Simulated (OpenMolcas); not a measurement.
# [VH10O5F]3+ ([VF(H2O)5]3+), step by step

Wanted: a series of 9 runs (ROHF/ANO-RCC-MB, CASSCF(1,5)/ANO-RCC-VDZ, CASPT2[IPEA 0](1,5)/ANO-RCC-VDZ, PC-NEVPT2(1,5)/ANO-RCC-VDZ, MC-PDFT[ftPBE](1,5)/ANO-RCC-VDZ, SC-NEVPT2(1,5)/ANO-RCC-VDZ, CASPT2(1,5)/ANO-RCC-VDZ) of [VH10O5F]3+ ([VF(H2O)5]3+). 

The calculation is run with OpenMolcas 26.06.

1 further run of the same task is left out (it didn't finish).

## 1. The molecule

The species is [VH10O5F]3+ (17 atoms), meant as a doublet with charge +3. As SMILES, `[OH2]->[V+3](<-[OH2])(<-[OH2])(<-[OH2])(<-[OH2])[F]`. Geometry: a GFN2-xTB relaxation, a rough one for these elements and not checked as a minimum. This is one conformer, not always the lowest.

Bond lengths: V1–F2 1.590 Å, V1–O3 1.772 Å, V1–O6 2.024 Å, V1–O9 2.023 Å, V1–O12 1.935 Å, V1–O15 1.935 Å, O3–H4 0.984 Å, O3–H5 0.984 Å, O6–H7 0.978 Å, O6–H8 0.976 Å, O9–H10 0.976 Å, O9–H11 0.978 Å, O12–H13 0.978 Å, O12–H14 0.978 Å, O15–H16 0.979 Å, O15–H17 0.978 Å. Some angles: F2–V1–O3 179.7°, F2–V1–O6 90.1°, F2–V1–O9 90.1°, F2–V1–O12 93.1°, F2–V1–O15 93.3°, O3–V1–O6 90.2°, O3–V1–O9 89.7°, O3–V1–O12 86.7°, O3–V1–O15 86.9°, O6–V1–O9 179.8°.

## 2. A single-point energy at ROHF/ANO-RCC-MB (DKH2) (run 1)

The input, step1.inp:

```
&GATEWAY
  BASISSET
  V.ANO-RCC-MB....
  V1 0.028870 -0.005330 0.294860 angstrom
  End of Basis
  BASISSET
  F.ANO-RCC-MB....
  F2 0.168760 -0.028320 1.878340 angstrom
  End of Basis
  BASISSET
  O.ANO-RCC-MB....
  O3 -0.135520 0.025680 -1.469180 angstrom
  O6 2.044170 0.008890 0.112960 angstrom
  O9 -1.986450 -0.020100 0.470250 angstrom
  O12 0.003760 1.928450 0.219580 angstrom
  O15 0.031670 -1.935600 0.154490 angstrom
  End of Basis
  BASISSET
  H.ANO-RCC-MB....
  H4 -0.207330 0.813400 -2.055060 angstrom
  H5 -0.184240 -0.738470 -2.087800 angstrom
  H7 2.617100 0.041260 -0.678510 angstrom
  H8 2.620450 -0.004740 0.900550 angstrom
  H10 -2.424240 -0.060360 1.341670 angstrom
  H11 -2.681290 -0.001940 -0.217190 angstrom
  H13 0.789820 2.510270 0.251780 angstrom
  H14 -0.776990 2.488640 0.402770 angstrom
  H16 -0.736740 -2.517870 0.323630 angstrom
  H17 0.828200 -2.503850 0.156850 angstrom
  End of Basis

&SEWARD
  RELATIVISTIC
  R02E00

&SCF
  UHF
  CHARGE
  3
  SPIN
  2
  PRORBITALS
  1

&RASSCF
  FILEORB
  $Project.UnaOrb
  SPIN
  2
  NACTEL
  1 0 0
  INACTIVE
  39
  RAS2
  1
  OUTORBITALS
  Canonical
  ORBLISTING
  NoCore
```

Started as:

```bash
$ export MOLCAS_MEM=1860
$ pymolcas step1.inp > step1.log
```

The log of the run:

```text
--- Start Module: gateway ---
[...]
--- Stop Module: gateway /rc=_RC_ALL_IS_WELL_ ---
[...]
      Basis functions           58
[...]
--- Start Module: scf ---
[...]
       Convergence after  20 Iterations
[...]
::    Total SCF energy                              -1426.5948258198
[...]
      Total spin, S                                     0.5056013020
[...]
--- Stop Module: scf /rc=_RC_ALL_IS_WELL_ ---
[...]
--- Start Module: rasscf ---
[...]
      Number of active orbitals                  1
[...]
      Spin quantum number                      0.5
[...]
      Active orbitals                            1
[...]
      Number of CSFs                             1
[...]
      Number of root(s) required                 1
[...]
      Convergence after  8 iterations
[...]
      printout of CI-coefficients larger than  0.05 for root  1
      energy=   -1426.593620
      conf/sym  1     Coeff  Weight
             1  u   1.00000 1.00000
      Natural orbitals and occupation numbers for root  1
      sym 1:   1.000000
      ************************************************************************************************************************
      *                                                    Final results                                                     *
[...]
::    RASSCF root number  1 Total energy:  -1426.59361981
[...]
      Total electronic charge=   79.000000
      Total            charge=    3.000000
[...]
      Dipole Moment (debye):
      Origin of the operator (angstrom)=    0.0240   -0.0042    0.2553
                   X= -5.7511E-01               Y=  9.0428E-02               Z= -6.1758E+00           Total=  6.2032E+00
      Center of Charge (angstrom)
[...]
--- Stop Module: rasscf /rc=_RC_ALL_IS_WELL_ ---
[...]
```

Run time: 16 s. Hardware: 1 thread of Arm Neoverse V2, shared host; peak memory 0.41 GiB.

## 3. The vertical excitations at CASSCF(1,5)/ANO-RCC-VDZ (DKH2, RICD fitting, 5 states averaged) (run 2)

The input, step2.inp:

```
* FH10O5V CASSCF

&GATEWAY
 BasisSet
 V.ANO-RCC-MB....
 V1 0.028870 -0.005330 0.294860 angstrom
 End of Basis
 BasisSet
 F.ANO-RCC-MB....
 F2 0.168760 -0.028320 1.878340 angstrom
 End of Basis
 BasisSet
 O.ANO-RCC-MB....
 O3 -0.135520 0.025680 -1.469180 angstrom
 O6 2.044170 0.008890 0.112960 angstrom
 O9 -1.986450 -0.020100 0.470250 angstrom
 O12 0.003760 1.928450 0.219580 angstrom
 O15 0.031670 -1.935600 0.154490 angstrom
 End of Basis
 BasisSet
 H.ANO-RCC-MB....
 H4 -0.207330 0.813400 -2.055060 angstrom
 H5 -0.184240 -0.738470 -2.087800 angstrom
 H7 2.617100 0.041260 -0.678510 angstrom
 H8 2.620450 -0.004740 0.900550 angstrom
 H10 -2.424240 -0.060360 1.341670 angstrom
 H11 -2.681290 -0.001940 -0.217190 angstrom
 H13 0.789820 2.510270 0.251780 angstrom
 H14 -0.776990 2.488640 0.402770 angstrom
 H16 -0.736740 -2.517870 0.323630 angstrom
 H17 0.828200 -2.503850 0.156850 angstrom
 End of Basis

&SEWARD
 Relativistic=R02E00

&RASSCF
 FileOrb=$CurrDir/step1.RasOrb
 Spin=2
 Nactel=1 0 0
 Inactive=39
 Ras2=5
 CIRoot=5 5 1
 OrbListing=Nothing
>>> COPY $Project.RunFile RUNFIL1
>>> COPY $Project.RasOrb INPORB

&GATEWAY
 BasisSet
 V.ANO-RCC-VDZ....
 V1 0.028870 -0.005330 0.294860 angstrom
 End of Basis
 BasisSet
 F.ANO-RCC-VDZ....
 F2 0.168760 -0.028320 1.878340 angstrom
 End of Basis
 BasisSet
 O.ANO-RCC-VDZ....
 O3 -0.135520 0.025680 -1.469180 angstrom
 O6 2.044170 0.008890 0.112960 angstrom
 O9 -1.986450 -0.020100 0.470250 angstrom
 O12 0.003760 1.928450 0.219580 angstrom
 O15 0.031670 -1.935600 0.154490 angstrom
 End of Basis
 BasisSet
 H.ANO-RCC-VDZ....
 H4 -0.207330 0.813400 -2.055060 angstrom
 H5 -0.184240 -0.738470 -2.087800 angstrom
 H7 2.617100 0.041260 -0.678510 angstrom
 H8 2.620450 -0.004740 0.900550 angstrom
 H10 -2.424240 -0.060360 1.341670 angstrom
 H11 -2.681290 -0.001940 -0.217190 angstrom
 H13 0.789820 2.510270 0.251780 angstrom
 H14 -0.776990 2.488640 0.402770 angstrom
 H16 -0.736740 -2.517870 0.323630 angstrom
 H17 0.828200 -2.503850 0.156850 angstrom
 End of Basis
 RICD

&SEWARD
 Relativistic=R02E00
>>> COPY $Project.RunFile RUNFIL2

&EXPBAS

&RASSCF
 FileOrb=$Project.ExpOrb
 Spin=2
 Nactel=1 0 0
 Inactive=39
 Ras2=5
 CIRoot=5 5 1
 OrbListing=NoCore
 OrbAppear=Compact
```

Started as:

```bash
$ export MOLCAS_MEM=1860
$ pymolcas step2.inp > step2.log
```

The log of the run:

```text
--- Start Module: gateway ---
[...]
--- Stop Module: gateway /rc=_RC_ALL_IS_WELL_ ---
[...]
      Basis functions           58
[...]
      Number of active orbitals                  5
[...]
      Spin quantum number                      0.5
[...]
      Active orbitals                            5
[...]
      Number of CSFs                             5
[...]
      Number of root(s) required                 5
[...]
      Convergence after 11 iterations
[...]
      printout of CI-coefficients larger than  0.05 for root  1
      energy=   -1426.591246
      conf/sym  11111     Coeff  Weight
             1  u0000   0.99997 0.99994
[...]
      Natural orbitals and occupation numbers for root  1
      sym 1:   1.000000   0.000000  -0.000000   0.000000  -0.000000
      Natural orbitals and occupation numbers for root  2
      sym 1:  -0.000000   0.000000   1.000000  -0.000000   0.000000
      Natural orbitals and occupation numbers for root  3
      sym 1:   0.000000   1.000000   0.000000   0.000000   0.000000
[...]
::    RASSCF root number  1 Total energy:  -1426.59124571
::    RASSCF root number  2 Total energy:  -1426.55241495
[...]
      Basis functions          101
[...]
--- Start Module: expbas ---
[...]
--- Stop Module: expbas /rc=_RC_ALL_IS_WELL_ ---
--- Start Module: rasscf ---
[...]
      Convergence after 12 iterations
[...]
      Natural orbitals and occupation numbers for root  2
      sym 1:   0.000000   1.000000  -0.000000  -0.000000   0.000000
      Natural orbitals and occupation numbers for root  3
      sym 1:  -0.000000   0.000000   1.000000   0.000000   0.000000
      Natural orbitals and occupation numbers for root  4
      sym 1:  -0.000000   0.000000  -0.000000   1.000000  -0.000000
      Natural orbitals and occupation numbers for root  5
      sym 1:   0.000000   0.000000   0.000000  -0.000000   1.000000
      ************************************************************************************************************************
      *                                                    Final results                                                     *
[...]
::    RASSCF root number  2 Total energy:  -1426.93905794
::    RASSCF root number  3 Total energy:  -1426.93809942
::    RASSCF root number  4 Total energy:  -1426.89044305
::    RASSCF root number  5 Total energy:  -1426.80677625
[...]
      Total electronic charge=   79.000000
      Total            charge=    3.000000
[...]
      Dipole Moment (debye):
      Origin of the operator (angstrom)=    0.0240   -0.0042    0.2553
                   X= -6.2289E-01               Y=  9.8095E-02               Z= -6.7626E+00           Total=  6.7919E+00
      Center of Charge (angstrom)
[...]
--- Stop Module: rasscf /rc=_RC_ALL_IS_WELL_ ---
[...]
```

Run time: 26 s. Hardware: 1 thread of Arm Neoverse V2, shared host; peak memory 0.41 GiB.

The roots found:

```
excited state  energy (eV)
            1        0.886
            2        0.912
            3        2.209
            4        4.486
```

Runs 3 to 7 aren't shown in full; the table further down has their settings and results.

## 4. A single-point energy at SC-NEVPT2(1,5)/ANO-RCC-VDZ (DKH2, RICD fitting, pt2 variant SC-NEVPT2) (run 8)

The input, step8.input:

```
>>> EXPORT MOLCAS_PRINT=2

&GATEWAY
 BasisSet
 V.ANO-RCC-VDZ....
 V1 0.028870 -0.005330 0.294860 angstrom
 End of Basis
 BasisSet
 F.ANO-RCC-VDZ....
 F2 0.168760 -0.028320 1.878340 angstrom
 End of Basis
 BasisSet
 O.ANO-RCC-VDZ....
 O3 -0.135520 0.025680 -1.469180 angstrom
 O6 2.044170 0.008890 0.112960 angstrom
 O9 -1.986450 -0.020100 0.470250 angstrom
 O12 0.003760 1.928450 0.219580 angstrom
 O15 0.031670 -1.935600 0.154490 angstrom
 End of Basis
 BasisSet
 H.ANO-RCC-VDZ....
 H4 -0.207330 0.813400 -2.055060 angstrom
 H5 -0.184240 -0.738470 -2.087800 angstrom
 H7 2.617100 0.041260 -0.678510 angstrom
 H8 2.620450 -0.004740 0.900550 angstrom
 H10 -2.424240 -0.060360 1.341670 angstrom
 H11 -2.681290 -0.001940 -0.217190 angstrom
 H13 0.789820 2.510270 0.251780 angstrom
 H14 -0.776990 2.488640 0.402770 angstrom
 H16 -0.736740 -2.517870 0.323630 angstrom
 H17 0.828200 -2.503850 0.156850 angstrom
 End of Basis
 RICD

&SEWARD
 Relativistic=R02E00

&RASSCF
 FileOrb=$CurrDir/step2.RasOrb
 Spin=2
 Nactel=1 0 0
 Inactive=39
 Ras2=5
 OrbListing=NoCore
 OrbAppear=Compact

&CASPT2
 SC-NEVPT2
```

Started as:

```bash
$ export MOLCAS_MEM=1860
$ pymolcas step8.input > step8.log
```

The log of the run:

```text
--- Start Module: gateway ---
[...]
--- Stop Module: gateway /rc=_RC_ALL_IS_WELL_ ---
[...]
      Basis functions          101
[...]
--- Start Module: rasscf ---
[...]
      Number of active orbitals                  5
[...]
      Spin quantum number                      0.5
[...]
      Active orbitals                            5
[...]
      Number of CSFs                             5
[...]
      Number of root(s) required                 1
[...]
      Convergence after 12 iterations
[...]
      printout of CI-coefficients larger than  0.05 for root  1
      energy=   -1426.973525
      conf/sym  11111     Coeff  Weight
             1  u0000   1.00000 1.00000
      Natural orbitals and occupation numbers for root  1
      sym 1:   1.000000   0.000000   0.000000   0.000000   0.000000
      ************************************************************************************************************************
      *                                                    Final results                                                     *
[...]
::    RASSCF root number  1 Total energy:  -1426.97352521
[...]
      Total electronic charge=   79.000000
      Total            charge=    3.000000
[...]
      Dipole Moment (debye):
      Origin of the operator (angstrom)=    0.0240   -0.0042    0.2553
                   X= -6.1111E-01               Y=  9.7571E-02               Z= -6.5807E+00           Total=  6.6097E+00
      Center of Charge (angstrom)
[...]
--- Stop Module: rasscf /rc=_RC_ALL_IS_WELL_ ---
[...]
--- Start Module: caspt2 ---
[...]
      E2 (Variational):          -1.0077544390
[...]
      E2 (Variational):          -1.0077228963
      Total energy:           -1427.9812481102
[...]
      Reference weight:           0.76696
[...]
::    SC-NEVPT2 Root  1     Total energy:  -1427.98124811
[...]
--- Stop Module: caspt2 /rc=_RC_ALL_IS_WELL_ ---
[...]
```

It took 9.6 s on 1 thread of Arm Neoverse V2, shared host; peak memory 0.16 GiB.

## 5. The vertical excitations at CASPT2(1,5)/ANO-RCC-VDZ (DKH2, RICD fitting, ipea shift 0.25 Eh, pt2 variant RMS, 5 states averaged) (run 9)

The input, step9.input:

```
&GATEWAY
 BASISSET
 V.ANO-RCC-VDZ....
 V1 0.028870 -0.005330 0.294860 angstrom
 End of Basis
 BASISSET
 F.ANO-RCC-VDZ....
 F2 0.168760 -0.028320 1.878340 angstrom
 End of Basis
 BASISSET
 O.ANO-RCC-VDZ....
 O3 -0.135520 0.025680 -1.469180 angstrom
 O6 2.044170 0.008890 0.112960 angstrom
 O9 -1.986450 -0.020100 0.470250 angstrom
 O12 0.003760 1.928450 0.219580 angstrom
 O15 0.031670 -1.935600 0.154490 angstrom
 End of Basis
 BASISSET
 H.ANO-RCC-VDZ....
 H4 -0.207330 0.813400 -2.055060 angstrom
 H5 -0.184240 -0.738470 -2.087800 angstrom
 H7 2.617100 0.041260 -0.678510 angstrom
 H8 2.620450 -0.004740 0.900550 angstrom
 H10 -2.424240 -0.060360 1.341670 angstrom
 H11 -2.681290 -0.001940 -0.217190 angstrom
 H13 0.789820 2.510270 0.251780 angstrom
 H14 -0.776990 2.488640 0.402770 angstrom
 H16 -0.736740 -2.517870 0.323630 angstrom
 H17 0.828200 -2.503850 0.156850 angstrom
 End of Basis
 RICD

&SEWARD
 RELATIVISTIC=R02E00

&RASSCF
 FILEORB=$CurrDir/step2.RasOrb
 SPIN=2
 NACTEL=1 0 0
 INACTIVE=39
 RAS2=5
 CIROOT=5 5 1
 ORBLISTING=NoCore
 ORBAPPEAR=Compact

&CASPT2
 RMULTISTATE=all
 IMAGINARY=0.2
```

Started as:

```bash
$ export MOLCAS_MEM=1860
$ pymolcas step9.input > step9.log
```

The log of the run:

```text
--- Start Module: gateway ---
[...]
--- Stop Module: gateway /rc=_RC_ALL_IS_WELL_ ---
[...]
      Basis functions          101
[...]
--- Start Module: rasscf ---
[...]
      Number of active orbitals                  5
[...]
      Spin quantum number                      0.5
[...]
      Active orbitals                            5
[...]
      Number of CSFs                             5
[...]
      Number of root(s) required                 5
[...]
      Convergence after  4 iterations
[...]
      printout of CI-coefficients larger than  0.05 for root  1
      energy=   -1426.971627
      conf/sym  11111     Coeff  Weight
             1  u0000   0.99143 0.98294
             2  0u000   0.05179 0.00268
             3  00u00  -0.11982 0.01436
[...]
      Natural orbitals and occupation numbers for root  1
      sym 1:   1.000000   0.000000  -0.000000  -0.000000   0.000000
      Natural orbitals and occupation numbers for root  2
      sym 1:   0.000000   0.000000   1.000000   0.000000  -0.000000
      Natural orbitals and occupation numbers for root  3
      sym 1:   0.000000   1.000000  -0.000000   0.000000  -0.000000
      Natural orbitals and occupation numbers for root  4
      sym 1:   0.000000   0.000000  -0.000000  -0.000000   1.000000
      Natural orbitals and occupation numbers for root  5
      sym 1:  -0.000000   0.000000   0.000000   1.000000   0.000000
      ************************************************************************************************************************
      *                                                    Final results                                                     *
[...]
::    RASSCF root number  1 Total energy:  -1426.97162740
::    RASSCF root number  2 Total energy:  -1426.93905816
[...]
      Total electronic charge=   79.000000
      Total            charge=    3.000000
[...]
      Dipole Moment (debye):
      Origin of the operator (angstrom)=    0.0240   -0.0042    0.2553
                   X= -6.2290E-01               Y=  9.8096E-02               Z= -6.7626E+00           Total=  6.7919E+00
      Center of Charge (angstrom)
[...]
--- Stop Module: rasscf /rc=_RC_ALL_IS_WELL_ ---
[...]
--- Start Module: caspt2 ---
[...]
::    RMS-CASPT2 Root  2     Total energy:  -1427.97629905
::    RMS-CASPT2 Root  3     Total energy:  -1427.97428786
::    RMS-CASPT2 Root  4     Total energy:  -1427.92831801
::    RMS-CASPT2 Root  5     Total energy:  -1427.83509746
[...]
--- Stop Module: caspt2 /rc=_RC_ALL_IS_WELL_ ---
[...]
```

It took 20 s on 1 thread of Arm Neoverse V2, shared host; peak memory 0.16 GiB.

The roots found:

```
excited state  energy (eV)
            1        1.176
            2        1.231
            3        2.482
            4        5.018
```

## 6. Overview of the runs

```
run                                                                                                                       level  integral approximation       task   energy (Eh)  wall time
  1                                                                                                      ROHF/ANO-RCC-MB (DKH2)                    none     energy  -1426.593620       16 s
  2                                                             CASSCF(1,5)/ANO-RCC-VDZ (DKH2, RICD fitting, 5 states averaged)                    RICD    excited  -1426.971627       26 s
  3                                           CASSCF(1,5)/ANO-RCC-VDZ (DKH2, RICD fitting, multiplet size 2, 5 states averaged)                    RICD  magnetism  -1426.971627      9.3 s
  4  CASPT2[IPEA 0](1,5)/ANO-RCC-VDZ (DKH2, RICD fitting, ipea shift 0 Eh, multiplet size 2, pt2 variant MS, 5 states averaged)                    RICD  magnetism  -1428.021146       20 s
  5                                PC-NEVPT2(1,5)/ANO-RCC-VDZ (DKH2, RICD fitting, pt2 variant QD-PC-NEVPT2, 5 states averaged)                    RICD    excited  -1427.986925       14 s
  6                                                     MC-PDFT[ftPBE](1,5)/ANO-RCC-VDZ (DKH2, RICD fitting, 5 states averaged)                    RICD    excited  -1430.091811       21 s
  7                                       CASPT2[IPEA 0](1,5)/ANO-RCC-VDZ (DKH2, RICD fitting, ipea shift 0 Eh, pt2 variant SS)                    RICD     energy  -1428.015123       11 s
  8                                                      SC-NEVPT2(1,5)/ANO-RCC-VDZ (DKH2, RICD fitting, pt2 variant SC-NEVPT2)                    RICD     energy  -1427.981248      9.6 s
  9                        CASPT2(1,5)/ANO-RCC-VDZ (DKH2, RICD fitting, ipea shift 0.25 Eh, pt2 variant RMS, 5 states averaged)                    RICD    excited  -1428.019519       20 s
```

## 7. What came out

| quantity | value |
| --- | --- |
| run 9, CASPT2(1,5)/ANO-RCC-VDZ: energy of the lowest of 5 roots | -1428.01952 Eh |
| run 9, CASPT2(1,5)/ANO-RCC-VDZ: lowest excitation energy within this active space | 1.18 eV |

What this shows: In run 1 the basis is minimal, so the values are rough. All runs together took 2.4 min, the longest 26 s.
